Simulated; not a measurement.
Working through vertical energies of changing the electron count of CH₄GeOS, SMILES C[S][Ge][OH]

Program: the program's Python interface.

Run as a notebook:

In [1]:
```python
import dft as az
```

In [2]:
```python
def energy(molecule, charge=0, unpaired=0):
    calc = molecule.calculation().basis(gaussian="def2-SVPD").functional("CAM-B3LYP")
    if charge:
        calc = calc.charge(charge)
    if unpaired:
        calc = calc.spin("collinear", total=unpaired)
    report = calc.run().report
    if report["published_state_doubts"]:
        print("  doubts:", report["published_state_doubts"])
    return report["free_energy_ev"]
```

In [3]:
```python
GEOMETRY = """
C    -0.74150    0.93480   -0.03760
S     1.01640    1.11380   -0.15530
Ge    1.34040   -0.76010    0.97290
O     0.76690   -2.13900    0.08250
H    -1.13040    0.04360   -0.56870
H    -1.24880    1.86730   -0.56080
H    -1.08510    0.97810    1.01680
H     1.17420   -2.09560   -0.80550
"""
```

In [4]:
```python
ch4geos = az.Crystal.molecule()
for line in GEOMETRY.strip().splitlines():
    symbol, *xyz = line.split()
    ch4geos = ch4geos.atom(symbol, [float(v) for v in xyz])
```

In [5]:
```python
# delta-SCF style differences, no relaxation
parent = energy(ch4geos, 0, 0)
cation = energy(ch4geos, 1, 1)
print(f"E(N)   = {parent:.5f} eV")
print(f"E(N-1) = {cation:.5f} eV  (1 unpaired)")
print(f"vertical ionisation energy {cation - parent:.3f} eV")
anion = energy(ch4geos, -1, 1)
print(f"E(N+1) = {anion:.5f} eV  (1 unpaired)")
print(f"vertical electron affinity {parent - anion:.3f} eV" + ("" if anion < parent else " (unbound in this basis)"))
print(f"fundamental gap IP - EA = {cation + anion - 2 * parent:.3f} eV")
```
```text
E(N)   = -70492.88270 eV
E(N-1) = -70484.32801 eV  (1 unpaired)
vertical ionisation energy 8.555 eV
E(N+1) = -70493.58674 eV  (1 unpaired)
vertical electron affinity 0.704 eV
fundamental gap IP - EA = 7.851 eV
```

At this unrelaxed geometry removing an electron costs 8.55 eV and adding one releases 0.70 eV.

The settings weren't tested for convergence. The geometry is a force-field or estimated start, not a minimum of this method, and the basis set is short of its limit. All parts are taken at fixed geometry, without zero-point energy. At an unrelaxed start these energies can be a whole eV from those at the minimum, and a small affinity can change sign. Hardware and time: 52 s on 1 thread of Arm Neoverse V1, with other jobs on the host, peak memory 0.68 GiB.

(Lines on the test bed's own set-up are left out of the output.)
